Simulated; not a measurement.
# NaAg3: the cost of one run

Computed with an electronic-structure code (DFT PBEsol, scalar-relativistic, plane waves, PAW, unless a step's input says otherwise).

## (1) Starting point

It takes space group Pm-3m (No. 221, cubic). Conventional cell: a = 4.045 Å, b = 4.045 Å, c = 4.045 Å, α = 90.00°, β = 90.00°, γ = 90.00°. Li (site symmetry m-3m) has 12 Ag at 2.86 Å as nearest neighbours. Ag (site symmetry 4/mmm) has 8 Ag at 2.86 Å and 4 Li at 2.86 Å as nearest neighbours.

Structure file:

```
Li Ag
1.0
     4.04513    0.00000    0.00000
     0.00000    4.04513    0.00000
     0.00000    0.00000    4.04513
Li Ag
1 3
Direct
  0.00000 0.00000 0.00000
  0.00000 0.50000 0.50000
  0.50000 0.00000 0.50000
  0.50000 0.50000 0.00000
```

The structure comes from the Materials Project (structure only).

## (2) Substitution of an element, cell strained: Li → Na, first probe

The change: Na takes all sites of Li, and lengths are scaled by 1.040 as a first guess of the size; strain xx, yy, zz, yz, xz, xy = +1.0, +1.0, +1.0, +0.0, +0.0, +0.0 %.

File input.yaml:

```yaml
crystal:
  lattice:
    - [4.2498974572, 0.0, 0.0]
    - [0.0, 4.2498974572, 0.0]
    - [0.0, 0.0, 4.2498974572]
  atoms:
    - { symbol: Na, position: [0.0, 0.0, 0.0] }
    - { symbol: Ag, position: [0.0, 0.5, 0.5] }
    - { symbol: Ag, position: [0.5, 0.0, 0.5] }
    - { symbol: Ag, position: [0.5, 0.5, 0.0] }
basis:
  ecutwfc: 420
kpoints:
  mp_grid: { grid: [4, 4, 4] }
hamiltonian:
  xc: pbesol
scf:
  occupations: { method: gaussian, width: 0.1 }
output:
  forces: true
  stress: true
  eigenvalues: true
```

The run is started by

```bash
dft run input.yaml --threads 1 --pin off --max-ram 1331MiB --backend cpu --events-out ev --progress --plain --runs-dir out
```

**Question.** How long does this run take on 1 thread of an x86-64 CPU, shared host, and how much memory does it need?

About 4.2 s, with a peak of 0.34 GiB.
